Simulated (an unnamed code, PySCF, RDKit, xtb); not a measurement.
# Solving Si2H2O2F+, step by step, part 2 of 2

Given the formula Si2H2O2F+ (charge +1) and nothing else, which arrangement of the atoms is the most stable in the gas at 400 K, and what are its properties?

xtb, the unnamed code and PySCF; isolated molecules. Earlier steps stand in the parts before.

## Step 12: c064b at CCSD(T)/def2-SVP

Input file input.yaml:

```yaml
crystal:
  periodic: [false, false, false]
  atoms:
    - {symbol: F, position_ang: [-0.498946, 2.635075, 2.083234]}
    - {symbol: O, position_ang: [1.453162, 0.716475, 2.311211]}
    - {symbol: O, position_ang: [-0.348648, 0.189711, 0.841695]}
    - {symbol: Si, position_ang: [-0.265642, 1.092949, 2.349925]}
    - {symbol: Si, position_ang: [1.251364, -0.078266, 0.909720]}
    - {symbol: H, position_ang: [-1.009224, 0.521977, 3.466338]}
    - {symbol: H, position_ang: [2.176196, -0.809186, 0.037728]}
basis:
  gaussian:
    orbitals: def2-SVP
total_charge: 1
correlation:
  method: ccsd_t
  frozen_orbitals: {O: 1, F: 1, Si: 5, H: 0}
```

Run with:

```
dft run input.yaml --threads 1 --pin off --max-ram 2610MiB --events-out events.jsonl --progress --plain --runs-dir runs
```

What it wrote, shortened:

```text
Warning: RAYON_NUM_THREADS=1 ignored (pool sized by the plan → 1); use --threads N
Functional definition: HF
  name "HF"
[...]
813 factors; integrals over basis functions are off by at most 9.9e-4 eV
[...]
mean field -22522.80496615 eV, -827.6978160004 hartree, gradient 2.8e-6 eV, S^2 0.000000; 0 other end points of the search recorded, 0 dependent functions left out
13 core orbitals not correlated: weight in the atoms' cores, before any rotation towards them, 1.000 or more for the frozen orbitals, at most 0.000 for the correlated occupied ones
reference -22522.80496615 eV, -827.6978160004 hartree; 14, 14 occupied and 61, 61 virtual orbitals, 813 factors
second order -19.48490212 eV of doubles, -0.00000000 eV of singles
cycle   1  -19.28693827 eV  change    2.0e-1 eV  update   1.2e-1
[...]
cycle   9  -19.96509908 eV  change    1.7e-5 eV  update   3.1e-5
perturbative correction -0.50468192 eV, -0.0185467184 hartree
Total energy: -22543.27474715 eV, -828.4500665773 hartree
```

Wall time 12 s (1 thread of Arm Neoverse N1, shared host); peak memory 0.26 GiB.

## Step 13: The ranking

Energies in kcal/mol from c942b; G adds the thermal terms to the CCSD(T)/def2-SVP + MP2/def2-TZVPP - MP2/def2-SVP energy. The columns left of the relaxed level are at the tight-binding geometries.

```tsv
label	SMILES	spin	GFN2-xTB	HF/STO-3G	r2SCAN-D4/def2-SVP	B3LYP-D3(BJ)/def2-SVP	HF/def2-SVP	MP2/def2-SVP	CCSD(T)/def2-SVP + MP2/def2-TZVPP - MP2/def2-SVP	G	share at equilibrium	T1
c942b	O[Si@H](F)[O+]=[Si]	singlet	0.0	0.0	0.0	0.0	0.0	0.0	0.0	0.0	100.0 %	0.017
c064b	[F][SiH]1[O][SiH][O]1 ‡	singlet	16.8	27.0	11.9	18.0	24.1	15.5	12.0	14.1	< 0.1 %	0.017
c301a	O[SiH+]O[Si]F	singlet	10.5	35.3	18.5	18.2	24.0	22.1	22.4	20.2	< 0.1 %	0.017
```

‡ marks the bonded skeleton alone, with all bonds drawn single: no Lewis structure was assigned that passes a check against the bond lengths.

Lowest found: c942b, `O[Si@H](F)[O+]=[Si]`, a singlet of point group C1. Bond lengths: F1–Si4 1.598 Å, O2–Si4 1.615 Å, O3–Si4 1.750 Å, O3–Si5 1.569 Å, O2–H6 0.967 Å, Si4–H7 1.462 Å. Angles: F1–Si4–O2 114.6°, F1–Si4–O3 102.2°, O2–Si4–O3 100.3°, Si4–O3–Si5 173.3°, F1–Si4–H7 111.5°, O2–Si4–H7 119.3°, O3–Si4–H7 106.2°, Si4–O2–H6 125.5°.

```xyz
7

F     0.7937    1.3167   -1.5138
O     1.1744   -0.3164    0.6069
O     0.1902   -1.2187   -1.6063
Si    1.3609   -0.0782   -0.9799
Si   -0.9758   -2.1727   -2.0437
H     1.6488    0.1551    1.3048
H     2.6364   -0.4149   -1.6097
```

## Step 14: Density, orbitals and dipole (PBE0/def2-TZVPD)

Input file input.yaml:

```yaml
crystal:
  periodic: [false, false, false]
  atoms:
    - symbol: F
      position_ang: [0.793723, 1.316723, -1.513809]
    - symbol: O
      position_ang: [1.174423, -0.316350, 0.606923]
    - symbol: O
      position_ang: [0.190156, -1.218748, -1.606301]
    - symbol: Si
      position_ang: [1.360878, -0.078228, -0.979915]
    - symbol: Si
      position_ang: [-0.975839, -2.172701, -2.043689]
    - symbol: H
      position_ang: [1.648849, 0.155087, 1.304847]
    - symbol: H
      position_ang: [2.636438, -0.414948, -1.609675]
basis:
  gaussian:
    orbitals: def2-TZVPD
total_charge: 1
hamiltonian:
  xc: {name: PBE0}
output: {forces: true, orbitals: {seedname: orbitals}}
```

Run with:

```
dft run input.yaml --threads 1 --pin off --max-ram 2610MiB --events-out events.jsonl --progress --plain --runs-dir runs
```

What it wrote, shortened:

```text
Warning: RAYON_NUM_THREADS=1 ignored (pool sized by the plan → 1); use --threads N
Functional definition: PBE0
  name "PBE0"
[...]
1259 factors; their error is unknown
[...]
mean field -22585.86658023 eV, -830.0152875733 hartree, gradient 3.1e-5 eV, S^2 0.000000; 0 other end points of the search recorded, 0 dependent functions left out
[...]
reference -22585.86662337 eV, -830.0152891586 hartree; 27, 27 occupied and 197, 197 virtual orbitals, 1259 factors
[...]
Atom 2 at     0.190156    -1.218748    -1.606301 Å, force    -0.415248    -0.285262    -0.081311 eV/Å
Atom 3 at     1.360878    -0.078228    -0.979915 Å, force    -0.972424     0.409821     0.129312 eV/Å
Atom 4 at    -0.975839    -2.172701    -2.043689 Å, force     0.888533     0.737713     0.334929 eV/Å
Atom 5 at     1.648849     0.155087     1.304847 Å, force    -0.124478    -0.123090    -0.274452 eV/Å
Atom 6 at     2.636438    -0.414948    -1.609675 Å, force    -0.026190     0.027606     0.049528 eV/Å
Dipole moment:    -0.505819    -1.021631    -0.283189 e Å
```

Run time: 25 s. Hardware: 1 thread of Arm Neoverse N1, shared host; peak memory 0.57 GiB.

## Step 15: Frequencies after a tight-binding relaxation (GFN2-xTB)

Input file start.xyz:

```xyz
7
c942b
F      0.793723     1.316723    -1.513809
O      1.174423    -0.316350     0.606923
O      0.190156    -1.218748    -1.606301
Si     1.360878    -0.078228    -0.979915
Si    -0.975839    -2.172701    -2.043689
H      1.648849     0.155087     1.304847
H      2.636438    -0.414948    -1.609675
```

Run with:

```
xtb start.xyz --gfn 2 --ohess tight --chrg 1
```

What it wrote, shortened:

```text
[...]
         ::                     SUMMARY                     ::
         :::::::::::::::::::::::::::::::::::::::::::::::::::::
         :: total energy             -17.107134481920 Eh    ::
         :: gradient norm              0.000441069382 Eh/a0 ::
         :: HOMO-LUMO gap              3.550302035289 eV    ::
         ::.................................................::
         :: SCC energy               -17.206017136444 Eh    ::
         :: -> isotropic ES            0.144947178554 Eh    ::
         :: -> anisotropic ES          0.001369936627 Eh    ::
         :: -> anisotropic XC         -0.012968478507 Eh    ::
         :: -> dispersion             -0.004230118343 Eh    ::
         :: repulsion energy           0.098882654524 Eh    ::
         :: add. restraining           0.000000000000 Eh    ::
         :: total charge               1.000000000000 e     ::
         :::::::::::::::::::::::::::::::::::::::::::::::::::::
[...]
          | TOTAL ENERGY              -17.107134481920 Eh   |
          | TOTAL ENTHALPY            -17.069637753787 Eh   |
          | TOTAL FREE ENERGY         -17.108993817312 Eh   |
          | GRADIENT NORM               0.000441254874 Eh/α |
[...]
```

## Step 16: Electronic excitations (TD-B3LYP/def2-SVPD)

An in-house driver calls PySCF's response routines at TD-B3LYP/def2-SVPD; it has no typed input.

What it wrote:

```text
coarse grid: 7752 points
cycle   1  E = -829.6950323930  dE =  8.374e-01  |g| = 1.098e+00  |ddm| = 4.137e+00
cycle   2  E = -828.5512953959  dE =  1.144e+00  |g| = 2.544e+00  |ddm| = 3.235e+00
cycle   3  E = -829.8963178599  dE = -1.345e+00  |g| = 4.088e-01  |ddm| = 2.135e+00
cycle   4  E = -829.9272070419  dE = -3.089e-02  |g| = 1.593e-01  |ddm| = 5.467e-01
cycle   5  E = -829.9314533272  dE = -4.246e-03  |g| = 2.722e-02  |ddm| = 1.721e-01
cycle   6  E = -829.9316280672  dE = -1.747e-04  |g| = 8.779e-03  |ddm| = 7.600e-02
cycle   7  E = -829.9316403245  dE = -1.226e-05  |g| = 3.855e-03  |ddm| = 1.019e-02
cycle   8  E = -829.9316430263  dE = -2.702e-06  |g| = 3.884e-04  |ddm| = 4.372e-03
final grid: 68616 points
cycle   9  E = -830.0484542522  dE = -1.208e-05  |g| = 3.262e-03  |ddm| = 2.941e-02
cycle  10  E = -830.0484483493  dE =  5.903e-06  |g| = 6.461e-03  |ddm| = 6.710e-03
cycle  11  E = -830.0484561632  dE = -7.814e-06  |g| = 5.721e-04  |ddm| = 4.678e-03
cycle  12  E = -830.0484562213  dE = -5.811e-08  |g| = 2.013e-04  |ddm| = 7.511e-04
cycle  13  E = -830.0484562277  dE = -6.396e-09  |g| = 3.707e-05  |ddm| = 2.024e-04
cycle  14  E = -830.0484562280  dE = -3.051e-10  |g| = 9.431e-06  |ddm| = 8.157e-05
converged SCF energy = -830.0484562280

Static polarisability (au): isotropic 48.649, principal 42.324 45.137 58.485

Singlet excitations
state   eV       nm        f      main configurations
  1   4.9742    249.3   0.00136   H->L 0.58, H->L+1 0.42
  2   4.9836    248.8   0.00266   H->L+1 0.58, H->L 0.42
  3   5.4845    226.1   0.00180   H-1->L+1 0.84, H-1->L 0.15
  4   5.5146    224.8   0.00793   H-1->L 0.84, H-1->L+1 0.15
  5   6.3356    195.7   0.01134   H-2->L 0.55, H-2->L+1 0.16, H-3->L 0.13
  6   6.4275    192.9   0.02412   H-2->L+1 0.55, H-2->L 0.20, H-3->L+1 0.14
  7   6.6762    185.7   0.00658   H-4->L+1 0.66, H-3->L+1 0.10
  8   6.8659    180.6   0.02726   H-4->L 0.39, H-3->L 0.17, H-5->L+1 0.13

Triplet excitations (Tamm-Dancoff, eV): 4.4485 4.4537 5.0176
```

The roots found:

```tsv
excited state	energy (eV)	strength
1	4.974	0.0014
2	4.984	0.0027
3	5.484	0.0018
4	5.515	0.0079
5	6.336	0.0113
6	6.428	0.0241
7	6.676	0.0066
8	6.866	0.0273
```

## Step 17: NMR shieldings (GIAO PBE0/pcSseg-1)

An in-house driver calls PySCF's response routines at GIAO PBE0/pcSseg-1; it has no typed input.

What it wrote:

```text
coarse grid: 7752 points
cycle   1  E = -829.5604165014  dE =  8.221e-01  |g| = 1.067e+00  |ddm| = 2.539e+00
cycle   2  E = -828.9005918223  dE =  6.598e-01  |g| = 2.100e+00  |ddm| = 1.854e+00
cycle   3  E = -829.7442237356  dE = -8.436e-01  |g| = 3.647e-01  |ddm| = 1.266e+00
cycle   4  E = -829.7683583119  dE = -2.413e-02  |g| = 9.900e-02  |ddm| = 2.455e-01
cycle   5  E = -829.7698307137  dE = -1.472e-03  |g| = 1.715e-02  |ddm| = 6.248e-02
cycle   6  E = -829.7698859824  dE = -5.527e-05  |g| = 5.378e-03  |ddm| = 1.731e-02
cycle   7  E = -829.7698899906  dE = -4.008e-06  |g| = 2.442e-03  |ddm| = 3.680e-03
final grid: 68616 points
cycle   8  E = -829.8233140898  dE = -2.066e-06  |g| = 1.213e-02  |ddm| = 1.182e-02
cycle   9  E = -829.8232571704  dE =  5.692e-05  |g| = 2.152e-02  |ddm| = 1.614e-02
cycle  10  E = -829.8233377907  dE = -8.062e-05  |g| = 1.787e-03  |ddm| = 1.091e-02
cycle  11  E = -829.8233383787  dE = -5.880e-07  |g| = 3.120e-04  |ddm| = 1.055e-03
cycle  12  E = -829.8233383945  dE = -1.575e-08  |g| = 4.678e-05  |ddm| = 1.932e-04
cycle  13  E = -829.8233383948  dE = -3.299e-10  |g| = 2.066e-05  |ddm| = 4.893e-05
converged SCF energy = -829.8233383948

GIAO shielding tensors (ppm)
atom      isotropic    diamagn.    paramagn.     s11        s22        s33       span
  0 F      294.094     468.252    -174.158    224.849    266.772    390.662    165.813
  1 O      266.653     390.464    -123.810    222.265    258.195    319.500     97.236
  2 O       42.208     396.978    -354.770   -145.893   -133.657    406.175    552.068
  3 Si     410.485     877.151    -466.666    352.785    413.551    465.120    112.334
  4 Si     407.235     874.508    -467.273    180.280    182.709    858.717    678.437
  5 H       26.984      28.955      -1.970     19.422     20.436     41.095     21.673
  6 H       26.202      24.935       1.267     22.788     23.307     32.510      9.722
```

Isotropic shieldings, averaged over atoms that the bond graph makes equivalent (absolute, not shifts):

```tsv
atoms	shielding (ppm)
F1	294.1
O2	266.7
O3	42.2
Si4	410.5
Si5	407.2
H6	26.98
H7	26.20
```

## Step 18: One electron fewer at the same geometry (PBE0/def2-TZVPD)

Input file input.yaml:

```yaml
crystal:
  periodic: [false, false, false]
  atoms:
    - {symbol: F, position_ang: [0.793723, 1.316723, -1.513809]}
    - {symbol: O, position_ang: [1.174423, -0.316350, 0.606923]}
    - {symbol: O, position_ang: [0.190156, -1.218748, -1.606301]}
    - {symbol: Si, position_ang: [1.360878, -0.078228, -0.979915]}
    - {symbol: Si, position_ang: [-0.975839, -2.172701, -2.043689]}
    - {symbol: H, position_ang: [1.648849, 0.155087, 1.304847]}
    - {symbol: H, position_ang: [2.636438, -0.414948, -1.609675]}
basis:
  gaussian:
    orbitals: def2-TZVPD
total_charge: 2
hamiltonian:
  xc: pbe0
magnetization:
  spin_polarized: true
  initial_magnetization: 1
```

Run with:

```
dft run input.yaml --threads 1 --pin off --max-ram 2610MiB --events-out events.jsonl --progress --plain --runs-dir runs
```

What it wrote, shortened:

```text
Warning: RAYON_NUM_THREADS=1 ignored (pool sized by the plan → 1); use --threads N
Functional definition: PBE0
  name "PBE0"
[...]
1259 factors; their error is unknown
[...]
mean field -22569.08046843 eV, -829.3984093425 hartree, gradient 3.3e-5 eV, S^2 0.760230; 2 other end points of the search recorded, 0 dependent functions left out
reference -22569.08050901 eV, -829.3984108337 hartree; 27, 26 occupied and 197, 198 virtual orbitals, 1259 factors
Total energy: -22569.08050901 eV, -829.3984108337 hartree
```

It took 54 s on 1 thread of Arm Neoverse N1, shared host; peak memory 0.68 GiB.

Difference from the parent: 16.79 eV.

## Step 19: One electron more at the same geometry (PBE0/def2-TZVPD)

Changes to input.yaml since step 18:

```diff
@@ -11,9 +11,5 @@
 basis:
-  gaussian:
-    orbitals: def2-TZVPD
-total_charge: 2
-hamiltonian:
-  xc: pbe0
-magnetization:
-  spin_polarized: true
-  initial_magnetization: 1
+  gaussian: {orbitals: def2-TZVPD}
+magnetization: {spin_polarized: true, initial_magnetization: 1}
+hamiltonian: {xc: pbe0}
+scf: {lower_state_search: "off"}
```

Run with:

```
dft run input.yaml --threads 1 --pin off --max-ram 2610MiB --events-out events.jsonl --progress --plain --runs-dir runs
```

What it wrote, shortened:

```text
Warning: RAYON_NUM_THREADS=1 ignored (pool sized by the plan → 1); use --threads N
Functional definition: PBE0
  name "PBE0"
[...]
1259 factors; their error is unknown
[...]
mean field -22591.95951172 eV, -830.2391986756 hartree, gradient 1.9e-6 eV, S^2 0.757613; 0 other end points of the search recorded, 0 dependent functions left out
reference -22591.95955531 eV, -830.2392002775 hartree; 28, 27 occupied and 196, 197 virtual orbitals, 1259 factors
Total energy: -22591.95955531 eV, -830.2392002775 hartree
Checks for a lower state left out: stability, starts, cluster_reference, orbital_swaps, neighbouring_geometries, increment
```

Wall time 2.1 min (1 thread of Arm Neoverse N1, shared host); peak memory 0.96 GiB.

Parent less the species with the added electron: 6.09 eV.

## Step 20: The triplet at the same geometry (PBE0/def2-TZVPD)

Changes to input.yaml since step 19:

```diff
@@ -1 +1,3 @@
+basis:
+  gaussian: {orbitals: def2-TZVPD}
 crystal:
@@ -10,6 +12,4 @@
     - {symbol: H, position_ang: [2.636438, -0.414948, -1.609675]}
-basis:
-  gaussian: {orbitals: def2-TZVPD}
-magnetization: {spin_polarized: true, initial_magnetization: 1}
+total_charge: 1
+magnetization: {spin_polarized: true, initial_magnetization: 2}
 hamiltonian: {xc: pbe0}
-scf: {lower_state_search: "off"}
```

Run with:

```
dft run input.yaml --threads 1 --pin off --max-ram 2610MiB --events-out events.jsonl --progress --plain --runs-dir runs
```

What it wrote, shortened:

```text
Warning: RAYON_NUM_THREADS=1 ignored (pool sized by the plan → 1); use --threads N
Functional definition: PBE0
  name "PBE0"
[...]
1259 factors; their error is unknown
[...]
mean field -22581.51966496 eV, -829.8555413836 hartree, gradient 6.9e-6 eV, S^2 2.004247; 4 other end points of the search recorded, 0 dependent functions left out
reference -22581.51970802 eV, -829.8555429659 hartree; 28, 26 occupied and 196, 198 virtual orbitals, 1259 factors
Total energy: -22581.51970802 eV, -829.8555429659 hartree
```

It took 3 min on 1 thread of Arm Neoverse N1, shared host; peak memory 0.97 GiB.

It lies 4.35 eV above the singlet.

## Step 21: Stability of the closed-shell solution (PBE0/def2-SVP)

Input file input.py:

```python
from pyscf import gto, dft

mol = gto.Mole()
mol.atom = [
    ('F', (0.793723, 1.316723, -1.513809)),
    ('O', (1.174423, -0.316350, 0.606923)),
    ('O', (0.190156, -1.218748, -1.606301)),
    ('Si', (1.360878, -0.078228, -0.979915)),
    ('Si', (-0.975839, -2.172701, -2.043689)),
    ('H', (1.648849, 0.155087, 1.304847)),
    ('H', (2.636438, -0.414948, -1.609675)),
]
mol.verbose = 3
mol.basis = 'def2-svp'
mol.spin = 0
mol.max_memory = 1860
mol.charge = 1
mol.build()

mf = dft.RKS(mol, xc='pbe0')
mf = mf.density_fit(auxbasis='def2-universal-jkfit')
mf.max_cycle = 100
mf.grids.level = 3
mf.kernel()
if not mf.converged:
    mf = mf.newton().run(mf.mo_coeff, mf.mo_occ)

e_tot = mf.e_tot
print('E = %.10f Eh' % e_tot)
mo_i, mo_e, stable_i, stable_e = mf.stability(internal=True, external=True, return_status=True)
print('stable: internal', stable_i, 'external', stable_e)
```

Run with:

```
OMP_NUM_THREADS=1 python input.py
```

What it wrote:

```text
converged SCF energy = -829.482926170367
E = -829.4829261704 Eh
<class 'pyscf.df.df_jk.DFRKS'> wavefunction is stable in the internal stability analysis
<class 'pyscf.df.df_jk.DFRKS'> wavefunction is stable in the real -> complex stability analysis
<class 'pyscf.df.df_jk.DFRKS'> wavefunction is stable in the RHF/RKS -> UHF/UKS stability analysis
stable: internal True external True
```

## Step 22: Summary of results

This closing draws on all 2 parts.

| quantity | value |
| --- | --- |
| lowest structure found | O[Si@H](F)[O+]=[Si], singlet, C1 |
| next finalist | [F][SiH]1[O][SiH][O]1 ‡, singlet, 14.1 kcal/mol higher in G |
| share at equilibrium, among the finalists | 100.0 % |
| funnel | 87 starts, 57 minima at GFN2-xTB, 14 screening runs, 1 rescued, 4 relaxed, 3 ranked |
| harmonic wavenumbers, lowest and highest (B3LYP-D3(BJ)/def2-SVP) | 82 and 3863 cm⁻¹ |
| rotational constants, same geometry | 0.2085, 0.06219, 0.0521 cm⁻¹ |
| HOMO energy (PBE0/def2-TZVPD) | -14.42 eV |
| LUMO energy (PBE0/def2-TZVPD) | -8.24 eV |
| HOMO–LUMO gap (PBE0/def2-TZVPD) | 6.18 eV |
| lowest excitation (TD-B3LYP/def2-SVPD) | 4.97 eV (f = 0.001) |
| strongest of the states computed, same level | 6.87 eV (f = 0.027) |
| lowest triplet excitation, same level, Tamm-Dancoff | 4.45 eV |
| vertical ionisation energy | 16.79 eV |
| vertical recombination energy (electron added) | 6.09 eV |
| vertical triplet less singlet | +4.35 eV |

In words: `O[Si@H](F)[O+]=[Si]` comes out lowest. The margin of 14.1 kcal/mol over the next finalist is beyond the usual error of the last level; it says nothing of structures that weren't ranked. GFN2-xTB, HF/STO-3G, r2SCAN-D4/def2-SVP, B3LYP-D3(BJ)/def2-SVP, HF/def2-SVP and MP2/def2-SVP already put its bonding pattern lowest among the structures in one piece. 3 minima inside the window were never screened. The search is not exhaustive (a finite list of starts, one conformer a finalist), so a lower isomer can't be ruled out. Patterns outside the rules of the enumeration were met only by chance.

‡ marks the bonded skeleton alone, with all bonds drawn single: no Lewis structure was assigned that passes a check against the bond lengths.
